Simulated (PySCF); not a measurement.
# C₅H₆F₂: core binding energies at several levels of theory, part 4 of 4

PySCF 2.14.0. Atoms count from 0. Earlier steps stand in the parts before.

## 9. X-ray photoelectron lines: SCAN, X2C

Job settings and geometry (Å):

```
{"job": {"kind": "xps", "basis": "def2-TZVP"}, "charge": 0, "multiplicity": 1}
C     -1.389133    -0.236270     0.836544
C     -0.476708     0.235782    -0.275586
C      0.660540     1.183121     0.072490
C      1.647532     0.359447    -0.307948
C      0.676225    -0.717827    -0.701924
F      0.750934    -1.864563     0.010485
F      0.676086    -1.076376    -2.003146
H     -2.032929    -1.059368     0.492475
H     -2.040890     0.581957     1.178930
H     -0.807908    -0.597023     1.697786
H     -1.056141     0.561113    -1.156822
H      0.653375     2.193875     0.489315
H      2.736767     0.421177    -0.341634
```

Level: delta-SCF UKS SCAN, def2-TZVP on the ionised atom, pcseg-1 elsewhere, spin-free X2C.

What it wrote:

```text
ground state, core basis on atom 0 (C), 145 functions
  cycle   1  E = -393.72187974  |g| = 6.87e-01
  cycle   2  E = -393.62318360  |g| = 1.03e+00
  cycle   3  E = -393.81233815  |g| = 1.18e-01
  cycle   4  E = -393.81513489  |g| = 3.90e-02
  cycle   5  E = -393.81544608  |g| = 1.49e-02
  cycle   6  E = -393.81549083  |g| = 6.84e-03
  cycle   7  E = -393.81550330  |g| = 2.06e-03
  cycle   8  E = -393.81550304  |g| = 4.86e-04
  E(ground) = -393.81871689 Eh
hole in C 1s of atom 0
  cycle   1  E = -382.57021347  |g| = 1.47e+00
  cycle   2  E = -381.98956037  |g| = 1.63e+00
  cycle   3  E = -383.03598175  |g| = 4.04e-01
  cycle   4  E = -383.08011763  |g| = 2.42e-01
  cycle   5  E = -383.10922782  |g| = 6.77e-02
  cycle   6  E = -383.11147646  |g| = 2.43e-02
  cycle   7  E = -383.11176610  |g| = 6.06e-03
  cycle   8  E = -383.11178176  |g| = 3.66e-03
  cycle   9  E = -383.11179067  |g| = 1.79e-03
  cycle  10  E = -383.11179380  |g| = 1.11e-03
  cycle  11  E = -383.11179857  |g| = 9.43e-04
  cycle  12  E = -383.11180138  |g| = 9.07e-04
  cycle  13  E = -383.11180543  |g| = 8.89e-04
  cycle  14  E = -383.11181493  |g| = 8.46e-04
  cycle  15  E = -383.11183759  |g| = 1.06e-03
  cycle  16  E = -383.11183526  |g| = 5.69e-04
  cycle  17  E = -383.11183699  |g| = 1.02e-03
  cycle  18  E = -383.11183552  |g| = 6.68e-04
  cycle  19  E = -383.11183841  |g| = 1.97e-04
  E(ion) = -383.11409071 Eh   <S^2> = 0.7740   hole on atom = 1.000   binding energy = 291.288 eV
ground state, core basis on atom 1 (C), 145 functions
  cycle   1  E = -393.81894979  |g| = 2.45e-02
  cycle   2  E = -393.81887842  |g| = 2.96e-02
  cycle   3  E = -393.81908885  |g| = 5.69e-03
  cycle   4  E = -393.81909428  |g| = 3.02e-03
  cycle   5  E = -393.81909686  |g| = 7.77e-04
  cycle   6  E = -393.81909763  |g| = 3.42e-04
  E(ground) = -393.82252255 Eh
hole in C 1s of atom 1
  cycle   1  E = -382.54718093  |g| = 1.48e+00
  cycle   2  E = -381.55915802  |g| = 1.94e+00
  cycle   3  E = -382.98547684  |g| = 5.19e-01
  cycle   4  E = -383.05086919  |g| = 3.34e-01
  cycle   5  E = -383.09757028  |g| = 7.95e-02
  cycle   6  E = -383.10008809  |g| = 4.37e-02
  cycle   7  E = -383.10093143  |g| = 9.15e-03
  cycle   8  E = -383.10097862  |g| = 4.19e-03
  cycle   9  E = -383.10099981  |g| = 2.04e-03
  cycle  10  E = -383.10100967  |g| = 1.43e-03
  cycle  11  E = -383.10101613  |g| = 1.21e-03
  cycle  12  E = -383.10102133  |g| = 1.04e-03
  cycle  13  E = -383.10102795  |g| = 9.74e-04
  cycle  14  E = -383.10103950  |g| = 5.76e-04
  cycle  15  E = -383.10104312  |g| = 3.58e-04
  E(ion) = -383.10386477 Eh   <S^2> = 0.7757   hole on atom = 1.000   binding energy = 291.670 eV
ground state, core basis on atom 2 (C), 145 functions
  cycle   1  E = -393.81914348  |g| = 2.26e-02
  cycle   2  E = -393.81887410  |g| = 3.93e-02
  cycle   3  E = -393.81925747  |g| = 7.03e-03
  cycle   4  E = -393.81926755  |g| = 3.42e-03
  cycle   5  E = -393.81927034  |g| = 5.05e-04
  cycle   6  E = -393.81927023  |g| = 3.00e-04
  E(ground) = -393.82309016 Eh
hole in C 1s of atom 2
  cycle   1  E = -382.54307955  |g| = 1.47e+00
  cycle   2  E = -381.48943430  |g| = 1.91e+00
  cycle   3  E = -382.93150569  |g| = 6.20e-01
  cycle   4  E = -383.07592846  |g| = 2.71e-01
  cycle   5  E = -383.10202159  |g| = 8.02e-02
  cycle   6  E = -383.10484114  |g| = 2.40e-02
  cycle   7  E = -383.10521510  |g| = 8.59e-03
  cycle   8  E = -383.10539601  |g| = 7.26e-03
  cycle   9  E = -383.10548800  |g| = 5.48e-03
  cycle  10  E = -383.10558124  |g| = 4.83e-03
  cycle  11  E = -383.10564577  |g| = 1.93e-03
  cycle  12  E = -383.10565551  |g| = 1.10e-03
  cycle  13  E = -383.10565642  |g| = 7.94e-04
  cycle  14  E = -383.10565730  |g| = 4.27e-04
  E(ion) = -383.10877401 Eh   <S^2> = 0.8422   hole on atom = 1.000   binding energy = 291.551 eV
ground state, core basis on atom 3 (C), 145 functions
  cycle   1  E = -393.81985037  |g| = 3.24e-02
  cycle   2  E = -393.81884574  |g| = 6.95e-02
  cycle   3  E = -393.82012113  |g| = 5.78e-03
  cycle   4  E = -393.82012837  |g| = 2.53e-03
  cycle   5  E = -393.82012891  |g| = 5.04e-04
  cycle   6  E = -393.82013019  |g| = 2.58e-04
  E(ground) = -393.82424698 Eh
hole in C 1s of atom 3
  cycle   1  E = -382.55634873  |g| = 1.48e+00
  cycle   2  E = -381.58877393  |g| = 1.87e+00
  cycle   3  E = -382.97272728  |g| = 5.57e-01
  cycle   4  E = -383.09062939  |g| = 2.49e-01
  cycle   5  E = -383.11372682  |g| = 7.20e-02
  cycle   6  E = -383.11580284  |g| = 2.24e-02
  cycle   7  E = -383.11604400  |g| = 7.43e-03
  cycle   8  E = -383.11609612  |g| = 4.76e-03
  cycle   9  E = -383.11612397  |g| = 2.45e-03
  cycle  10  E = -383.11613442  |g| = 1.97e-03
  cycle  11  E = -383.11613863  |g| = 7.17e-04
  cycle  12  E = -383.11613799  |g| = 2.99e-04
  E(ion) = -383.12008310 Eh   <S^2> = 0.7890   hole on atom = 1.000   binding energy = 291.275 eV
ground state, core basis on atom 4 (C), 145 functions
  cycle   1  E = -393.82609367  |g| = 3.34e-02
  cycle   2  E = -393.82541427  |g| = 6.23e-02
  cycle   3  E = -393.82631930  |g| = 7.82e-03
  cycle   4  E = -393.82633168  |g| = 4.48e-03
  cycle   5  E = -393.82633608  |g| = 6.61e-04
  cycle   6  E = -393.82633521  |g| = 3.36e-04
  E(ground) = -393.82897042 Eh
hole in C 1s of atom 4
  cycle   1  E = -382.42213766  |g| = 1.48e+00
  cycle   2  E = -380.49371692  |g| = 2.44e+00
  cycle   3  E = -382.84441750  |g| = 5.00e-01
  cycle   4  E = -382.92275100  |g| = 2.71e-01
  cycle   5  E = -382.95439469  |g| = 1.34e-01
  cycle   6  E = -382.96171488  |g| = 4.21e-02
  cycle   7  E = -382.96257147  |g| = 1.24e-02
  cycle   8  E = -382.96264034  |g| = 5.91e-03
  cycle   9  E = -382.96266222  |g| = 1.92e-03
  cycle  10  E = -382.96266630  |g| = 1.21e-03
  cycle  11  E = -382.96266804  |g| = 6.80e-04
  cycle  12  E = -382.96266778  |g| = 4.06e-04
  E(ion) = -382.96669513 Eh   <S^2> = 0.7723   hole on atom = 1.000   binding energy = 295.578 eV
ground state, core basis on atom 5 (F), 145 functions
  cycle   1  E = -393.85550836  |g| = 6.10e-02
  cycle   2  E = -393.85468975  |g| = 9.21e-02
  cycle   3  E = -393.85591352  |g| = 1.19e-02
  cycle   4  E = -393.85593169  |g| = 4.54e-03
  cycle   5  E = -393.85593713  |g| = 6.30e-04
  cycle   6  E = -393.85593676  |g| = 3.15e-04
  E(ground) = -393.86025195 Eh
hole in F 1s of atom 5
  cycle   1  E = -367.49520293  |g| = 2.46e+00
  cycle   2  E = -367.16737250  |g| = 2.03e+00
  cycle   3  E = -368.15106676  |g| = 6.87e-01
  cycle   4  E = -368.28150602  |g| = 4.15e-01
  cycle   5  E = -368.35377466  |g| = 1.10e-01
  cycle   6  E = -368.35932686  |g| = 4.95e-02
  cycle   7  E = -368.36041852  |g| = 1.30e-02
  cycle   8  E = -368.36047771  |g| = 5.53e-03
  cycle   9  E = -368.36049010  |g| = 1.54e-03
  cycle  10  E = -368.36049206  |g| = 4.48e-04
  E(ion) = -368.37135135 Eh   <S^2> = 0.7565   hole on atom = 1.000   binding energy = 693.588 eV
ground state, core basis on atom 6 (F), 145 functions
  cycle   1  E = -393.85476845  |g| = 9.37e-02
  cycle   2  E = -393.85205742  |g| = 1.59e-01
  cycle   3  E = -393.85592167  |g| = 9.66e-03
  cycle   4  E = -393.85593443  |g| = 4.34e-03
  cycle   5  E = -393.85593706  |g| = 1.04e-03
  cycle   6  E = -393.85593711  |g| = 3.53e-04
  E(ground) = -393.86076926 Eh
hole in F 1s of atom 6
  cycle   1  E = -367.49376424  |g| = 2.46e+00
  cycle   2  E = -367.15419771  |g| = 2.03e+00
  cycle   3  E = -368.14367445  |g| = 6.95e-01
  cycle   4  E = -368.27829709  |g| = 4.23e-01
  cycle   5  E = -368.35369302  |g| = 1.12e-01
  cycle   6  E = -368.35947696  |g| = 5.05e-02
  cycle   7  E = -368.36062704  |g| = 1.34e-02
  cycle   8  E = -368.36068808  |g| = 5.27e-03
  cycle   9  E = -368.36069976  |g| = 1.37e-03
  cycle  10  E = -368.36070058  |g| = 4.52e-04
  E(ion) = -368.37222160 Eh   <S^2> = 0.7564   hole on atom = 1.000   binding energy = 693.579 eV
```

Run time: 67 s. Hardware: 1 thread of Arm Neoverse V1, shared host; peak memory 0.51 GiB.

Binding energies by hole, beside the orbital energy of the ground state; the difference holds orbital relaxation and, for a density functional, its self-interaction error:

```csv
hole,stands for,environment,ΔSCF (eV),−ε (eV),⟨S²⟩
C1s on C0,C0,methyl carbon,291.29,273.6,0.774
C1s on C1,C1,allylic sp3 CH,291.67,274.3,0.776
C1s on C2,C2,alkene CH,291.55,274.5,0.842
C1s on C3,C3,alkene CH,291.28,274.1,0.789
C1s on C4,C4,allylic fully substituted sp3 carbon bonded to 2 F,295.58,277.9,0.772
F1s on F5,F5,fluorine of a CF2 group,693.59,667.0,0.757
F1s on F6,F6,fluorine of a CF2 group,693.58,667.0,0.756
```

## 10. X-ray photoelectron lines: SCAN, non-relativistic

Same as in step 9 but for these lines:

```diff
@@ -1,2 +1,2 @@
-{"job": {"kind": "xps", "basis": "def2-TZVP"}, "charge": 0, "multiplicity": 1}
+{"job": {"kind": "xps", "x2c": false}, "charge": 0, "multiplicity": 1}
 C     -1.389133    -0.236270     0.836544
```

Method: delta-SCF UKS SCAN, pcX-2 on the ionised atom, pcseg-1 elsewhere, non-relativistic.

What it wrote:

```text
ground state, core basis on atom 0 (C), 159 functions
  cycle   1  E = -393.48514558  |g| = 6.82e-01
  cycle   2  E = -393.38985238  |g| = 1.01e+00
  cycle   3  E = -393.57386710  |g| = 1.16e-01
  cycle   4  E = -393.57649774  |g| = 4.29e-02
  cycle   5  E = -393.57687494  |g| = 1.55e-02
  cycle   6  E = -393.57692510  |g| = 7.18e-03
  cycle   7  E = -393.57693920  |g| = 2.11e-03
  cycle   8  E = -393.57693927  |g| = 4.98e-04
  E(ground) = -393.57977375 Eh
hole in C 1s of atom 0
  cycle   1  E = -382.33367549  |g| = 1.50e+00
  cycle   2  E = -381.70098153  |g| = 1.79e+00
  cycle   3  E = -382.83474223  |g| = 3.59e-01
  cycle   4  E = -382.85996120  |g| = 2.41e-01
  cycle   5  E = -382.88808404  |g| = 7.53e-02
  cycle   6  E = -382.89070316  |g| = 2.64e-02
  cycle   7  E = -382.89103370  |g| = 6.97e-03
  cycle   8  E = -382.89105297  |g| = 4.92e-03
  cycle   9  E = -382.89106457  |g| = 1.76e-03
  cycle  10  E = -382.89106762  |g| = 1.28e-03
  cycle  11  E = -382.89107298  |g| = 1.01e-03
  cycle  12  E = -382.89107593  |g| = 9.73e-04
  cycle  13  E = -382.89108108  |g| = 9.52e-04
  cycle  14  E = -382.89109465  |g| = 8.92e-04
  cycle  15  E = -382.89111376  |g| = 1.61e-03
  cycle  16  E = -382.89110945  |g| = 6.79e-04
  cycle  17  E = -382.89110892  |g| = 1.93e-03
  cycle  18  E = -382.89111725  |g| = 2.74e-04
  E(ion) = -382.89334290 Eh   <S^2> = 0.7747   hole on atom = 1.000   binding energy = 290.793 eV
ground state, core basis on atom 1 (C), 159 functions
  cycle   1  E = -393.57985325  |g| = 4.42e-02
  cycle   2  E = -393.57978527  |g| = 2.86e-02
  cycle   3  E = -393.57991606  |g| = 1.67e-02
  cycle   4  E = -393.57996956  |g| = 7.17e-03
  cycle   5  E = -393.57998235  |g| = 9.58e-04
  cycle   6  E = -393.57998097  |g| = 3.52e-04
  E(ground) = -393.58308925 Eh
hole in C 1s of atom 1
  cycle   1  E = -382.31018920  |g| = 1.52e+00
  cycle   2  E = -381.27405217  |g| = 2.09e+00
  cycle   3  E = -382.78950632  |g| = 4.69e-01
  cycle   4  E = -382.82803507  |g| = 3.42e-01
  cycle   5  E = -382.87607676  |g| = 8.53e-02
  cycle   6  E = -382.87880360  |g| = 4.33e-02
  cycle   7  E = -382.87961728  |g| = 1.11e-02
  cycle   8  E = -382.87967927  |g| = 5.38e-03
  cycle   9  E = -382.87970315  |g| = 2.17e-03
  cycle  10  E = -382.87971561  |g| = 1.61e-03
  cycle  11  E = -382.87972309  |g| = 1.27e-03
  cycle  12  E = -382.87973007  |g| = 1.13e-03
  cycle  13  E = -382.87973961  |g| = 1.02e-03
  cycle  14  E = -382.87975034  |g| = 6.41e-04
  cycle  15  E = -382.87975475  |g| = 3.82e-04
  E(ion) = -382.88259905 Eh   <S^2> = 0.7783   hole on atom = 1.000   binding energy = 291.175 eV
ground state, core basis on atom 2 (C), 159 functions
  cycle   1  E = -393.58023795  |g| = 4.26e-02
  cycle   2  E = -393.57997915  |g| = 3.86e-02
  cycle   3  E = -393.58017358  |g| = 2.61e-02
  cycle   4  E = -393.58033961  |g| = 7.41e-03
  cycle   5  E = -393.58035328  |g| = 6.37e-04
  cycle   6  E = -393.58035502  |g| = 3.38e-04
  E(ground) = -393.58376485 Eh
hole in C 1s of atom 2
  cycle   1  E = -382.30640318  |g| = 1.51e+00
  cycle   2  E = -381.20238852  |g| = 2.08e+00
  cycle   3  E = -382.75980601  |g| = 5.43e-01
  cycle   4  E = -382.85024356  |g| = 3.04e-01
  cycle   5  E = -382.88267190  |g| = 8.00e-02
  cycle   6  E = -382.88513803  |g| = 2.44e-02
  cycle   7  E = -382.88548609  |g| = 1.19e-02
  cycle   8  E = -382.88564206  |g| = 9.68e-03
  cycle   9  E = -382.88573935  |g| = 5.24e-03
  cycle  10  E = -382.88585394  |g| = 4.60e-03
  cycle  11  E = -382.88590481  |g| = 2.24e-03
  cycle  12  E = -382.88591367  |g| = 1.16e-03
  cycle  13  E = -382.88591393  |g| = 8.77e-04
  cycle  14  E = -382.88591508  |g| = 3.46e-04
  E(ion) = -382.88895157 Eh   <S^2> = 0.8468   hole on atom = 1.000   binding energy = 291.021 eV
ground state, core basis on atom 3 (C), 159 functions
  cycle   1  E = -393.58096074  |g| = 4.72e-02
  cycle   2  E = -393.58021947  |g| = 6.06e-02
  cycle   3  E = -393.58103285  |g| = 2.32e-02
  cycle   4  E = -393.58116745  |g| = 6.48e-03
  cycle   5  E = -393.58117829  |g| = 5.80e-04
  cycle   6  E = -393.58117911  |g| = 2.64e-04
  E(ground) = -393.58490452 Eh
hole in C 1s of atom 3
  cycle   1  E = -382.32003768  |g| = 1.51e+00
  cycle   2  E = -381.30317724  |g| = 2.03e+00
  cycle   3  E = -382.79372069  |g| = 4.85e-01
  cycle   4  E = -382.86732795  |g| = 2.71e-01
  cycle   5  E = -382.89443306  |g| = 7.10e-02
  cycle   6  E = -382.89618235  |g| = 2.39e-02
  cycle   7  E = -382.89642831  |g| = 1.05e-02
  cycle   8  E = -382.89650244  |g| = 4.91e-03
  cycle   9  E = -382.89652474  |g| = 2.58e-03
  cycle  10  E = -382.89653661  |g| = 1.87e-03
  cycle  11  E = -382.89653911  |g| = 5.97e-04
  cycle  12  E = -382.89653954  |g| = 2.66e-04
  E(ion) = -382.90039588 Eh   <S^2> = 0.7920   hole on atom = 1.000   binding energy = 290.740 eV
ground state, core basis on atom 4 (C), 159 functions
  cycle   1  E = -393.58820889  |g| = 4.61e-02
  cycle   2  E = -393.58782976  |g| = 4.67e-02
  cycle   3  E = -393.58817047  |g| = 2.70e-02
  cycle   4  E = -393.58835181  |g| = 6.59e-03
  cycle   5  E = -393.58835863  |g| = 1.12e-03
  cycle   6  E = -393.58835876  |g| = 3.05e-04
  E(ground) = -393.59070049 Eh
hole in C 1s of atom 4
  cycle   1  E = -382.18410810  |g| = 1.51e+00
  cycle   2  E = -380.08992835  |g| = 2.65e+00
  cycle   3  E = -382.64185193  |g| = 4.56e-01
  cycle   4  E = -382.68988310  |g| = 3.10e-01
  cycle   5  E = -382.73231249  |g| = 1.32e-01
  cycle   6  E = -382.73859409  |g| = 4.18e-02
  cycle   7  E = -382.73940206  |g| = 1.51e-02
  cycle   8  E = -382.73950207  |g| = 7.17e-03
  cycle   9  E = -382.73953087  |g| = 1.90e-03
  cycle  10  E = -382.73953457  |g| = 1.35e-03
  cycle  11  E = -382.73953665  |g| = 7.36e-04
  cycle  12  E = -382.73953809  |g| = 4.64e-04
  E(ion) = -382.74370918 Eh   <S^2> = 0.7739   hole on atom = 1.000   binding energy = 295.162 eV
ground state, core basis on atom 5 (F), 159 functions
  cycle   1  E = -393.61822243  |g| = 6.59e-02
  cycle   2  E = -393.61775299  |g| = 6.94e-02
  cycle   3  E = -393.61836493  |g| = 2.67e-02
  cycle   4  E = -393.61845863  |g| = 4.31e-03
  cycle   5  E = -393.61846267  |g| = 1.11e-03
  cycle   6  E = -393.61846198  |g| = 5.04e-04
  cycle   7  E = -393.61846240  |g| = 7.75e-05
  E(ground) = -393.62299306 Eh
hole in F 1s of atom 5
  cycle   1  E = -367.28299497  |g| = 2.58e+00
  cycle   2  E = -366.92202864  |g| = 2.29e+00
  cycle   3  E = -367.99564831  |g| = 6.38e-01
  cycle   4  E = -368.07753138  |g| = 4.55e-01
  cycle   5  E = -368.16714234  |g| = 1.01e-01
  cycle   6  E = -368.17157861  |g| = 5.02e-02
  cycle   7  E = -368.17274367  |g| = 1.34e-02
  cycle   8  E = -368.17280547  |g| = 6.08e-03
  cycle   9  E = -368.17282041  |g| = 1.55e-03
  cycle  10  E = -368.17282195  |g| = 4.67e-04
  E(ion) = -368.18372162 Eh   <S^2> = 0.7572   hole on atom = 1.000   binding energy = 692.238 eV
ground state, core basis on atom 6 (F), 159 functions
  cycle   1  E = -393.61728809  |g| = 1.00e-01
  cycle   2  E = -393.61488577  |g| = 1.50e-01
  cycle   3  E = -393.61830456  |g| = 1.83e-02
  cycle   4  E = -393.61835168  |g| = 6.60e-03
  cycle   5  E = -393.61835811  |g| = 1.49e-03
  cycle   6  E = -393.61835737  |g| = 4.67e-04
  E(ground) = -393.62349542 Eh
hole in F 1s of atom 6
  cycle   1  E = -367.28131208  |g| = 2.58e+00
  cycle   2  E = -366.90789372  |g| = 2.30e+00
  cycle   3  E = -367.98851925  |g| = 6.47e-01
  cycle   4  E = -368.07338348  |g| = 4.63e-01
  cycle   5  E = -368.16700682  |g| = 1.03e-01
  cycle   6  E = -368.17164501  |g| = 5.12e-02
  cycle   7  E = -368.17287232  |g| = 1.36e-02
  cycle   8  E = -368.17293366  |g| = 5.91e-03
  cycle   9  E = -368.17294804  |g| = 1.42e-03
  cycle  10  E = -368.17295012  |g| = 4.80e-04
  E(ion) = -368.18452696 Eh   <S^2> = 0.7571   hole on atom = 1.000   binding energy = 692.230 eV
```

Wall time 69 s (1 thread of Arm Neoverse V1, shared host); peak memory 0.59 GiB.

The holes in one table. −ε is the ground-state orbital energy:

```csv
hole,stands for,environment,ΔSCF (eV),−ε (eV),⟨S²⟩
C1s on C0,C0,methyl carbon,290.79,273.6,0.775
C1s on C1,C1,allylic sp3 CH,291.18,274.3,0.778
C1s on C2,C2,alkene CH,291.02,274.5,0.847
C1s on C3,C3,alkene CH,290.74,274.1,0.792
C1s on C4,C4,allylic fully substituted sp3 carbon bonded to 2 F,295.16,278.0,0.774
F1s on F5,F5,fluorine of a CF2 group,692.24,666.3,0.757
F1s on F6,F6,fluorine of a CF2 group,692.23,666.3,0.757
```

## 11. What came out

The summary covers parts 1 to 4.

```
                                                  quantity                                                     value
                                               point group                                                        C1
                      rotational constants (main isotopes)                                      3.67, 2.71, 2.16 GHz
                          C1s binding energies, SCAN/pcX-2  C4 295.26, C1 291.28, C2 291.12, C0 290.90, C3 290.84 eV
                          F1s binding energies, SCAN/pcX-2                                   F5 692.88, F6 692.87 eV
                         C1s binding energies, B3LYP/pcX-2  C4 295.35, C1 291.36, C2 291.26, C0 291.00, C3 290.98 eV
                         F1s binding energies, B3LYP/pcX-2                                   F6 692.56, F5 692.56 eV
                          C1s binding energies, PBE0/pcX-2  C4 294.84, C1 290.87, C2 290.75, C3 290.45, C0 290.44 eV
                          F1s binding energies, PBE0/pcX-2                                   F6 691.99, F5 691.99 eV
                           C1s binding energies, PBE/pcX-2  C4 294.21, C1 290.41, C2 290.30, C0 290.03, C3 290.02 eV
                           F1s binding energies, PBE/pcX-2                                   F6 691.69, F5 691.69 eV
                            F1s binding energies, HF/pcX-2                                   F6 692.09, F5 692.08 eV
C1s binding energies, HF/pcX-2 (standing for 1 of 5 atoms)                                              C0 290.83 eV
                          C1s binding energies, SCAN/pcX-1  C4 295.27, C1 291.28, C2 291.16, C0 290.89, C3 290.89 eV
                          F1s binding energies, SCAN/pcX-1                                   F5 693.04, F6 693.02 eV
                      C1s binding energies, SCAN/def2-TZVP  C4 295.58, C1 291.67, C2 291.55, C0 291.29, C3 291.28 eV
                      F1s binding energies, SCAN/def2-TZVP                                   F5 693.59, F6 693.58 eV
        C1s binding energies, SCAN/pcX-2, non-relativistic  C4 295.16, C1 291.18, C2 291.02, C0 290.79, C3 290.74 eV
        F1s binding energies, SCAN/pcX-2, non-relativistic                                   F5 692.24, F6 692.23 eV
```

The start of the PBE0/def2-SVP relaxation was shaken at random by about 0.01 Å, so part of the energy gained, and of the first lengths quoted, undoes that. At B3LYP/pcX-2: The C1s levels kept as sound span 4.37 eV, from C3 (alkene CH) up to C4 (allylic fully substituted sp3 carbon bonded to 2 F). At PBE/pcX-2: The C1s levels kept as sound span 4.19 eV, from C3 (alkene CH) up to C4 (allylic fully substituted sp3 carbon bonded to 2 F). At SCAN/pcX-1: the F1s levels computed lie within 0.02 eV of one another, too close to rank. At SCAN/def2-TZVP: the F1s levels computed lie within 0.01 eV of one another, too close to rank. At SCAN/pcX-2, non-relativistic: C4 (allylic fully substituted sp3 carbon bonded to 2 F) binds its C1s electron 4.42 eV more tightly than C3 (alkene CH). At SCAN/pcX-2, non-relativistic: the F1s levels computed lie within 0.01 eV of one another, too close to rank.
